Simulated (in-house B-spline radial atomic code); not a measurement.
# Mt³⁺: excited configurations in jj coupling

Wanted: excitation energies of Mt³⁺ as differences of total energies (ΔSCF).

The numbers are computed with in-house B-spline radial atomic code version 1 (Dirac-Hartree-Fock, average of configuration, Fermi nucleus, basis-set limit), except any that are marked as measured or tabulated.

### 1 What is computed

```
element       : meitnerium (Z = 109)
charge        : +3
electrons     : 106
configuration : 1s2 2s2 2p6 3s2 3p6 3d10 4s2 4p6 4d10 4f14 5s2 5p6 5d10 5f14 6s2 6p6 6d-4 6d+1 7s1
Hamiltonian   : Dirac-Coulomb
nucleus       : Fermi, rms radius 6.020 fm
```

In configurations, a minus sign after the shell means j = l − 1/2 and a plus sign j = l + 1/2; the count of electrons follows.

The configuration is taken from the isoelectronic series, and need not be the lowest at this charge.

The run's settings:

```ini
Z = 109
electrons = 106.0
configuration = 1s2 2s2 2p6 3s2 3p6 3d10 4s2 4p6 4d10 4f14 5s2 5p6 5d10 5f14 6s2 6p6 6d-4 6d+1 7s1
hamiltonian = dirac
method = hf
spin_polarised = False
nucleus = fermi
rms_radius = 6.019619753085271
mass_number = 277
atomic_mass = 277.153525
speed_of_light = 137.035999084
```

This reference run was done before. Its total energy is -43923.809165 hartree, and its levels are (the highest eight at most):

```tsv
orbital	occupation	energy (eV)	<r> (bohr)
6s1/2	2	-160.88	1.012
6p1/2	2	-123.80	1.092
5f5/2	6	-98.162	0.7666
5f7/2	8	-92.570	0.7800
6p3/2	4	-84.457	1.309
6d3/2	4	-42.472	1.687
6d5/2	1	-39.278	1.790
7s1/2	1	-37.505	2.368
```

### 2 1s2 2s2 2p6 3s2 3p6 3d10 4s2 4p6 4d10 4f14 5s2 5p6 5d10 5f14 6s2 6p-1 6p+4 6d+6 7s1

The run's settings:

```ini
Z = 109
electrons = 106.0
configuration = 1s2 2s2 2p6 3s2 3p6 3d10 4s2 4p6 4d10 4f14 5s2 5p6 5d10 5f14 6s2 6p-1 6p+4 6d+6 7s1
hamiltonian = dirac
method = hf
spin_polarised = False
nucleus = fermi
rms_radius = 6.019619753085271
mass_number = 277
atomic_mass = 277.153525
speed_of_light = 137.035999084
```

Main fields of the result record, rounded:

```text
{
  "status": "converged",
  "iterations": 10,
  "energy [hartree]": {"total": -43920.6095076, "kinetic": 60783.8676799, "nuclear": -119745.298751, "coulomb": 15679.2180289, "exact_exchange": -638.39646577},
  "breit [hartree]": {"gaunt": 79.61654, "retardation": -8.129205, "frequency_dependence": -2.258675},
  "qed [hartree]": {"self_energy": 74.95435, "uehling": -25.34028, "wichmann_kroll": 1.575552},
  "recoil [hartree]": 0.04352188,
  "total_with_corrections [hartree]": -43800.1477016,
  "orbitals [hartree, bohr; first row names the columns]": [
    ["name", "occ", "eps", "<r>"],
    ["1s1/2", 2.0, -6572.4936, 0.010342],
    ["2s1/2", 2.0, -1327.0221, 0.042439],
    ["2p1/2", 2.0, -1288.4343, 0.033253],
    ["2p3/2", 4.0, -946.58327, 0.046069],
    ["3s1/2", 2.0, -357.50485, 0.11201],
    ["3p1/2", 2.0, -339.32176, 0.10394],
    ["3p3/2", 4.0, -256.60035, 0.12671],
    ["3d3/2", 4.0, -228.7356, 0.10831],
    ["3d5/2", 6.0, -214.20235, 0.1146],
    ["4s1/2", 2.0, -103.34427, 0.24068],
    ["4p1/2", 2.0, -94.572486, 0.23666],
    ["4p3/2", 4.0, -71.061497, 0.27769],
    ["4d3/2", 4.0, -57.467996, 0.26973],
    ["4d5/2", 6.0, -53.553499, 0.28096],
    ["4f5/2", 6.0, -35.712915, 0.26089],
    ["4f7/2", 8.0, -34.588876, 0.26617],
    ["5s1/2", 2.0, -27.719256, 0.48247],
    ["5p1/2", 2.0, -23.795872, 0.4932],
    ["5p3/2", 4.0, -17.327393, 0.57333],
    ["5d3/2", 4.0, -11.555822, 0.61191],
    ["5d5/2", 6.0, -10.634001, 0.63724],
    ["5f5/2", 6.0, -3.8004532, 0.75444],
    ["5f7/2", 8.0, -3.6443302, 0.77962],
    ["6s1/2", 2.0, -6.0290226, 1.0067],
    ["6p1/2", 1.0, -4.6229016, 1.068],
    ["6p3/2", 4.0, -3.3365753, 1.3032],
    ["6d5/2", 6.0, -1.5506004, 1.7313],
    ["7s1/2", 1.0, -1.427319, 2.3149]
  ],
  "sum_r [bohr^k]": {"-1": 1099.252, "1": 53.21668, "2": 57.04762},
  "energy_minus_base [hartree]": 3.19965737,
  "energy_minus_base_with_corrections [hartree]": 3.17355896
}
```

Wall time 1.9 s (1 thread, shared host).

energy_minus_base is the energy less that of the reference run.

### 3 Run with 1s2 2s2 2p6 3s2 3p6 3d10 4s2 4p6 4d10 4f14 5s2 5p6 5d10 5f14 6s2 6p6 6d-4 7s2

The run's settings:

```ini
Z = 109
electrons = 106.0
configuration = 1s2 2s2 2p6 3s2 3p6 3d10 4s2 4p6 4d10 4f14 5s2 5p6 5d10 5f14 6s2 6p6 6d-4 7s2
hamiltonian = dirac
method = hf
spin_polarised = False
nucleus = fermi
rms_radius = 6.019619753085271
mass_number = 277
atomic_mass = 277.153525
speed_of_light = 137.035999084
```

Results of the run:

```text
{
  "status": "converged",
  "iterations": 10,
  "energy [hartree]": {"total": -43923.7761673, "kinetic": 60794.1497293, "nuclear": -119773.472314, "coulomb": 15694.776432, "exact_exchange": -639.230014093},
  "breit [hartree]": {"gaunt": 79.64387, "retardation": -8.130738, "frequency_dependence": -2.257182},
  "qed [hartree]": {"self_energy": 74.96137, "uehling": -25.34359, "wichmann_kroll": 1.575776},
  "recoil [hartree]": 0.04350495,
  "total_with_corrections [hartree]": -43803.2831547,
  "orbitals [hartree, bohr; first row names the columns]": [
    ["name", "occ", "eps", "<r>"],
    ["1s1/2", 2.0, -6572.2718, 0.010342],
    ["2s1/2", 2.0, -1326.849, 0.042439],
    ["2p1/2", 2.0, -1288.2676, 0.033253],
    ["2p3/2", 4.0, -946.40536, 0.04607],
    ["3s1/2", 2.0, -357.35122, 0.11201],
    ["3p1/2", 2.0, -339.17495, 0.10394],
    ["3p3/2", 4.0, -256.44414, 0.12671],
    ["3d3/2", 4.0, -228.59059, 0.10831],
    ["3d5/2", 6.0, -214.04111, 0.11461],
    ["4s1/2", 2.0, -103.19182, 0.24068],
    ["4p1/2", 2.0, -94.436277, 0.23662],
    ["4p3/2", 4.0, -70.904904, 0.2777],
    ["4d3/2", 4.0, -57.33044, 0.26969],
    ["4d5/2", 6.0, -53.387416, 0.28102],
    ["4f5/2", 6.0, -35.563402, 0.26091],
    ["4f7/2", 8.0, -34.43134, 0.26617],
    ["5s1/2", 2.0, -27.570048, 0.48241],
    ["5p1/2", 2.0, -23.685809, 0.49239],
    ["5p3/2", 4.0, -17.163539, 0.57406],
    ["5d3/2", 4.0, -11.445027, 0.6125],
    ["5d5/2", 6.0, -10.460326, 0.63921],
    ["5f5/2", 6.0, -3.6976491, 0.76605],
    ["5f7/2", 8.0, -3.4886539, 0.77834],
    ["6s1/2", 2.0, -6.0042465, 1.0076],
    ["6p1/2", 2.0, -4.6388722, 1.0898],
    ["6p3/2", 4.0, -3.1610595, 1.3051],
    ["6d3/2", 4.0, -1.6293397, 1.668],
    ["7s1/2", 2.0, -1.3947632, 2.3447]
  ],
  "sum_r [bohr^k]": {"-1": 1099.511, "1": 53.07151, "2": 57.11756},
  "energy_minus_base [hartree]": 0.032997661,
  "energy_minus_base_with_corrections [hartree]": 0.038105833
}
```

Run time: 1.8 s. Hardware: 1 thread, shared host.

### 4 Run with 1s2 2s2 2p6 3s2 3p6 3d10 4s2 4p6 4d10 4f14 5s2 5p6 5d10 5f14 6s2 6p6 6d-2 6d+2 7s1 7g-1

The run's settings:

```ini
Z = 109
electrons = 106.0
configuration = 1s2 2s2 2p6 3s2 3p6 3d10 4s2 4p6 4d10 4f14 5s2 5p6 5d10 5f14 6s2 6p6 6d-2 6d+2 7s1 7g-1
hamiltonian = dirac
method = hf
spin_polarised = False
nucleus = fermi
rms_radius = 6.019619753085271
mass_number = 277
atomic_mass = 277.153525
speed_of_light = 137.035999084
```

Results of the run:

```text
{
  "status": "converged",
  "iterations": 10,
  "energy [hartree]": {"total": -43922.3433694, "kinetic": 60791.5317594, "nuclear": -119730.842288, "coulomb": 15654.8897587, "exact_exchange": -637.922599737},
  "breit [hartree]": {"gaunt": 79.6399, "retardation": -8.130605, "frequency_dependence": -2.257457},
  "qed [hartree]": {"self_energy": 74.95867, "uehling": -25.34241, "wichmann_kroll": 1.575712},
  "recoil [hartree]": 0.04350501,
  "total_with_corrections [hartree]": -43801.8560567,
  "orbitals [hartree, bohr; first row names the columns]": [
    ["name", "occ", "eps", "<r>"],
    ["1s1/2", 2.0, -6572.6538, 0.010342],
    ["2s1/2", 2.0, -1327.2257, 0.042439],
    ["2p1/2", 2.0, -1288.6431, 0.033253],
    ["2p3/2", 4.0, -946.78501, 0.04607],
    ["3s1/2", 2.0, -357.72348, 0.11201],
    ["3p1/2", 2.0, -339.5476, 0.10394],
    ["3p3/2", 4.0, -256.81765, 0.12671],
    ["3d3/2", 4.0, -228.96006, 0.10831],
    ["3d5/2", 6.0, -214.41665, 0.1146],
    ["4s1/2", 2.0, -103.563, 0.24068],
    ["4p1/2", 2.0, -94.804945, 0.23662],
    ["4p3/2", 4.0, -71.277928, 0.27769],
    ["4d3/2", 4.0, -57.696218, 0.26971],
    ["4d5/2", 6.0, -53.763539, 0.281],
    ["4f5/2", 6.0, -35.933944, 0.2609],
    ["4f7/2", 8.0, -34.80458, 0.26617],
    ["5s1/2", 2.0, -27.938834, 0.48245],
    ["5p1/2", 2.0, -24.045822, 0.49248],
    ["5p3/2", 4.0, -17.537935, 0.57389],
    ["5d3/2", 4.0, -11.80242, 0.61309],
    ["5d5/2", 6.0, -10.83861, 0.63887],
    ["5f5/2", 6.0, -4.0554154, 0.76203],
    ["5f7/2", 8.0, -3.8630684, 0.77937],
    ["6s1/2", 2.0, -6.3573213, 1.0081],
    ["6p1/2", 2.0, -4.9329284, 1.0798],
    ["6p3/2", 4.0, -3.547019, 1.2977],
    ["6d3/2", 2.0, -1.943874, 1.6306],
    ["6d5/2", 2.0, -1.8345814, 1.7174],
    ["7s1/2", 1.0, -1.6946466, 2.2636],
    ["7g7/2", 1.0, -0.16458092, 15.665]
  ],
  "sum_r [bohr^k]": {"-1": 1099.12, "1": 66.26971, "2": 328.6933},
  "energy_minus_base [hartree]": 1.46579557,
  "energy_minus_base_with_corrections [hartree]": 1.46520381
}
```

It took 2.3 s on 1 thread, shared host.

### 5 Configuration 1s2 2s2 2p6 3s2 3p6 3d10 4s2 4p6 4d10 4f14 5s2 5p6 5d10 5f-5 5f+8 6s2 6p6 6d-4 6d+1 7s1 11p-1

The run's settings:

```ini
Z = 109
electrons = 106.0
configuration = 1s2 2s2 2p6 3s2 3p6 3d10 4s2 4p6 4d10 4f14 5s2 5p6 5d10 5f-5 5f+8 6s2 6p6 6d-4 6d+1 7s1 11p-1
hamiltonian = dirac
method = hf
spin_polarised = False
nucleus = fermi
rms_radius = 6.019619753085271
mass_number = 277
atomic_mass = 277.153525
speed_of_light = 137.035999084
```

Results of the run:

```text
{
  "status": "converged",
  "iterations": 10,
  "energy [hartree]": {"total": -43920.5720334, "kinetic": 60791.2148742, "nuclear": -119699.285979, "coulomb": 15624.7776012, "exact_exchange": -637.278530019},
  "breit [hartree]": {"gaunt": 79.64907, "retardation": -8.132102, "frequency_dependence": -2.257821},
  "qed [hartree]": {"self_energy": 74.9614, "uehling": -25.34299, "wichmann_kroll": 1.575747},
  "recoil [hartree]": 0.04351023,
  "total_with_corrections [hartree]": -43800.0752181,
  "orbitals [hartree, bohr; first row names the columns]": [
    ["name", "occ", "eps", "<r>"],
    ["1s1/2", 2.0, -6572.9499, 0.010342],
    ["2s1/2", 2.0, -1327.5429, 0.04244],
    ["2p1/2", 2.0, -1288.9574, 0.033253],
    ["2p3/2", 4.0, -947.10317, 0.04607],
    ["3s1/2", 2.0, -358.06957, 0.11201],
    ["3p1/2", 2.0, -339.88725, 0.10394],
    ["3p3/2", 4.0, -257.16607, 0.12671],
    ["3d3/2", 4.0, -229.29687, 0.10831],
    ["3d5/2", 6.0, -214.76555, 0.11461],
    ["4s1/2", 2.0, -103.90282, 0.24067],
    ["4p1/2", 2.0, -95.145653, 0.2366],
    ["4p3/2", 4.0, -71.61338, 0.27767],
    ["4d3/2", 4.0, -58.035321, 0.26964],
    ["4d5/2", 6.0, -54.097376, 0.28098],
    ["4f5/2", 6.0, -36.257515, 0.26112],
    ["4f7/2", 8.0, -35.145948, 0.26609],
    ["5s1/2", 2.0, -28.252089, 0.48196],
    ["5p1/2", 2.0, -24.345388, 0.49162],
    ["5p3/2", 4.0, -17.829109, 0.57273],
    ["5d3/2", 4.0, -12.031138, 0.60998],
    ["5d5/2", 6.0, -11.113324, 0.63645],
    ["5f5/2", 5.0, -4.2945446, 0.75526],
    ["5f7/2", 8.0, -4.1027689, 0.7676],
    ["6s1/2", 2.0, -6.5346915, 1.0009],
    ["6p1/2", 2.0, -5.1429235, 1.0764],
    ["6p3/2", 4.0, -3.6427718, 1.2796],
    ["6d3/2", 4.0, -2.0200601, 1.6],
    ["6d5/2", 1.0, -1.8919882, 1.6838],
    ["7s1/2", 1.0, -1.7310644, 2.235],
    ["11p1/2", 1.0, -0.17213368, 17.28]
  ],
  "sum_r [bohr^k]": {"-1": 1098.83, "1": 68.22716, "2": 383.4624},
  "energy_minus_base [hartree]": 3.23713158,
  "energy_minus_base_with_corrections [hartree]": 3.24604247
}
```

Wall time 2.1 s (1 thread, shared host).

### 6 1s2 2s2 2p6 3s2 3p6 3d10 4s2 4p6 4d10 4f14 5s2 5p6 5d10 5f-6 5f+7 6s2 6p6 6d-4 6d+1 7s2

The run's settings:

```ini
Z = 109
electrons = 106.0
configuration = 1s2 2s2 2p6 3s2 3p6 3d10 4s2 4p6 4d10 4f14 5s2 5p6 5d10 5f-6 5f+7 6s2 6p6 6d-4 6d+1 7s2
hamiltonian = dirac
method = hf
spin_polarised = False
nucleus = fermi
rms_radius = 6.019619753085271
mass_number = 277
atomic_mass = 277.153525
speed_of_light = 137.035999084
```

Results of the run:

```text
{
  "status": "converged",
  "iterations": 10,
  "energy [hartree]": {"total": -43922.0181803, "kinetic": 60793.9388238, "nuclear": -119740.641302, "coulomb": 15662.4881517, "exact_exchange": -637.803853826},
  "breit [hartree]": {"gaunt": 79.65488, "retardation": -8.132236, "frequency_dependence": -2.257545},
  "qed [hartree]": {"self_energy": 74.96432, "uehling": -25.34436, "wichmann_kroll": 1.575823},
  "recoil [hartree]": 0.04350904,
  "total_with_corrections [hartree]": -43801.5137851,
  "orbitals [hartree, bohr; first row names the columns]": [
    ["name", "occ", "eps", "<r>"],
    ["1s1/2", 2.0, -6572.5813, 0.010342],
    ["2s1/2", 2.0, -1327.178, 0.04244],
    ["2p1/2", 2.0, -1288.5911, 0.033253],
    ["2p3/2", 4.0, -946.73718, 0.04607],
    ["3s1/2", 2.0, -357.70738, 0.11201],
    ["3p1/2", 2.0, -339.53202, 0.10394],
    ["3p3/2", 4.0, -256.79815, 0.12671],
    ["3d3/2", 4.0, -228.95004, 0.10831],
    ["3d5/2", 6.0, -214.39045, 0.1146],
    ["4s1/2", 2.0, -103.54403, 0.24066],
    ["4p1/2", 2.0, -94.789555, 0.2366],
    ["4p3/2", 4.0, -71.252528, 0.27767],
    ["4d3/2", 4.0, -57.680471, 0.26966],
    ["4d5/2", 6.0, -53.734218, 0.28097],
    ["4f5/2", 6.0, -35.918336, 0.26085],
    ["4f7/2", 8.0, -34.770949, 0.26638],
    ["5s1/2", 2.0, -27.898436, 0.48196],
    ["5p1/2", 2.0, -24.020438, 0.4919],
    ["5p3/2", 4.0, -17.457361, 0.5728],
    ["5d3/2", 4.0, -11.753705, 0.61045],
    ["5d5/2", 6.0, -10.711005, 0.63653],
    ["5f5/2", 6.0, -3.9643179, 0.75574],
    ["5f7/2", 7.0, -3.7392186, 0.76853],
    ["6s1/2", 2.0, -6.1959627, 0.99971],
    ["6p1/2", 2.0, -4.8136817, 1.0773],
    ["6p3/2", 4.0, -3.3040205, 1.2885],
    ["6d3/2", 4.0, -1.7044021, 1.6241],
    ["6d5/2", 1.0, -1.5698441, 1.7219],
    ["7s1/2", 2.0, -1.4283025, 2.3039]
  ],
  "sum_r [bohr^k]": {"-1": 1099.21, "1": 53.48973, "2": 58.09357},
  "energy_minus_base [hartree]": 1.79098462,
  "energy_minus_base_with_corrections [hartree]": 1.80747543
}
```

Wall time 2.1 s (1 thread, shared host).

Radial density 4πr²n(r) and radial functions P(r) = rR(r):

```tsv
r (bohr)	4πr²n	5f7/2	6d5/2
0.00142	87.35	0.0000	0.0000
0.00224	128.2	0.0000	0.0001
0.00353	169.2	0.0000	0.0005
0.00556	191.9	0.0000	0.0016
0.00877	181.2	0.0002	0.0052
0.0138	161.9	0.0013	0.0161
0.0218	190.1	0.0064	0.0456
0.0343	218.8	0.0277	0.1080
0.0541	181.8	0.1034	0.1930
0.0853	218.9	0.3030	0.1922
0.134	168.5	0.6109	-0.0469
0.212	171.5	0.6511	-0.2928
0.334	93.74	-0.1092	0.0543
0.526	68.49	-1.1177	0.4381
0.829	37.30	-1.1337	-0.1634
1.31	14.47	-0.4794	-0.8449
2.06	4.268	-0.0885	-0.6844
3.25	0.5724	-0.0054	-0.2157
5.12	0.009344	-0.0001	-0.0204
8.06	4.156e-06	0.0000	-0.0003
```

On the record's full grid the radial density has clear maxima near r = 0.0056, 0.034, 0.085, 0.21 bohr.

### 7 Configuration 1s2 2s2 2p6 3s2 3p6 3d10 4s2 4p6 4d10 4f14 5s2 5p6 5d10 5f14 6s2 6p-1 6p+4 6d-2 6d+3 7s1 10g-1

The run's settings:

```ini
Z = 109
electrons = 106.0
configuration = 1s2 2s2 2p6 3s2 3p6 3d10 4s2 4p6 4d10 4f14 5s2 5p6 5d10 5f14 6s2 6p-1 6p+4 6d-2 6d+3 7s1 10g-1
hamiltonian = dirac
method = hf
spin_polarised = False
nucleus = fermi
rms_radius = 6.019619753085271
mass_number = 277
atomic_mass = 277.153525
speed_of_light = 137.035999084
```

Results of the run:

```text
{
  "status": "converged",
  "iterations": 9,
  "energy [hartree]": {"total": -43919.2789257, "kinetic": 60783.2345128, "nuclear": -119697.53239, "coulomb": 15632.0012431, "exact_exchange": -636.982291556},
  "breit [hartree]": {"gaunt": 79.61909, "retardation": -8.12909, "frequency_dependence": -2.258615},
  "qed [hartree]": {"self_energy": 74.95462, "uehling": -25.34049, "wichmann_kroll": 1.575564},
  "recoil [hartree]": 0.04352588,
  "total_with_corrections [hartree]": -43798.8143207,
  "orbitals [hartree, bohr; first row names the columns]": [
    ["name", "occ", "eps", "<r>"],
    ["1s1/2", 2.0, -6572.934, 0.010342],
    ["2s1/2", 2.0, -1327.4662, 0.042439],
    ["2p1/2", 2.0, -1288.8816, 0.033253],
    ["2p3/2", 4.0, -947.02438, 0.046069],
    ["3s1/2", 2.0, -357.94972, 0.11201],
    ["3p1/2", 2.0, -339.76762, 0.10394],
    ["3p3/2", 4.0, -257.04434, 0.12671],
    ["3d3/2", 4.0, -229.18508, 0.10831],
    ["3d5/2", 6.0, -214.64409, 0.1146],
    ["4s1/2", 2.0, -103.78757, 0.24068],
    ["4p1/2", 2.0, -95.020071, 0.23665],
    ["4p3/2", 4.0, -71.503354, 0.27768],
    ["4d3/2", 4.0, -57.918323, 0.2697],
    ["4d5/2", 6.0, -53.990996, 0.28099],
    ["4f5/2", 6.0, -36.158052, 0.26089],
    ["4f7/2", 8.0, -35.030621, 0.26616],
    ["5s1/2", 2.0, -28.160307, 0.48244],
    ["5p1/2", 2.0, -24.249257, 0.49305],
    ["5p3/2", 4.0, -17.7622, 0.57343],
    ["5d3/2", 4.0, -12.010322, 0.61159],
    ["5d5/2", 6.0, -11.062464, 0.63794],
    ["5f5/2", 6.0, -4.2505252, 0.75666],
    ["5f7/2", 8.0, -4.074015, 0.77577],
    ["6s1/2", 2.0, -6.4674293, 1.0046],
    ["6p1/2", 1.0, -5.125442, 1.0722],
    ["6p3/2", 4.0, -3.6995, 1.2894],
    ["6d3/2", 2.0, -2.0148106, 1.6183],
    ["6d5/2", 3.0, -1.9411276, 1.6853],
    ["7s1/2", 1.0, -1.7695194, 2.2336],
    ["10g7/2", 1.0, -0.080619059, 34.654]
  ],
  "sum_r [bohr^k]": {"-1": 1098.814, "1": 85.62378, "2": 1404.783},
  "energy_minus_base [hartree]": 4.53023926,
  "energy_minus_base_with_corrections [hartree]": 4.50693978
}
```

It took 6.5 s on 1 thread, shared host.

### 8 Energies above the reference

| net move | configuration | energy above the reference (eV) | with Breit, QED, recoil (eV) | largest <r> (bohr) |
| --- | --- | --- | --- | --- |
| 6d5/2 → 7s | 1s2 2s2 2p6 3s2 3p6 3d10 4s2 4p6 4d10 4f14 5s2 5p6 5d10 5f14 6s2 6p6 6d-4 7s2 | 0.898 | 1.037 | 2.34 |
| 2×6d3/2 → 6d5/2, 7g7/2 | 1s2 2s2 2p6 3s2 3p6 3d10 4s2 4p6 4d10 4f14 5s2 5p6 5d10 5f14 6s2 6p6 6d-2 6d+2 7s1 7g-1 | 39.886 | 39.870 | 15.7 |
| 5f7/2 → 7s | 1s2 2s2 2p6 3s2 3p6 3d10 4s2 4p6 4d10 4f14 5s2 5p6 5d10 5f-6 5f+7 6s2 6p6 6d-4 6d+1 7s2 | 48.735 | 49.184 | 2.30 |
| 4×6d3/2, 6p1/2 → 5×6d5/2 | 1s2 2s2 2p6 3s2 3p6 3d10 4s2 4p6 4d10 4f14 5s2 5p6 5d10 5f14 6s2 6p-1 6p+4 6d+6 7s1 | 87.067 | 86.357 | 2.31 |
| 5f5/2 → 11p1/2 | 1s2 2s2 2p6 3s2 3p6 3d10 4s2 4p6 4d10 4f14 5s2 5p6 5d10 5f-5 5f+8 6s2 6p6 6d-4 6d+1 7s1 11p-1 | 88.087 | 88.329 | 17.3 |
| 2×6d3/2, 6p1/2 → 10g7/2, 2×6d5/2 | 1s2 2s2 2p6 3s2 3p6 3d10 4s2 4p6 4d10 4f14 5s2 5p6 5d10 5f14 6s2 6p-1 6p+4 6d-2 6d+3 7s1 10g-1 | 123.27 | 122.64 | 34.7 |

What this shows: At the bottom stands 6d5/2 → 7s (0.898 eV), at the top 2×6d3/2, 6p1/2 → 10g7/2, 2×6d5/2 (123.27 eV). Koopmans' estimate of the ionisation threshold is 37.505 eV; 5 configurations exceed it by over 2 % and could autoionise. These are averages over configurations, without correlation, not spectroscopic levels.
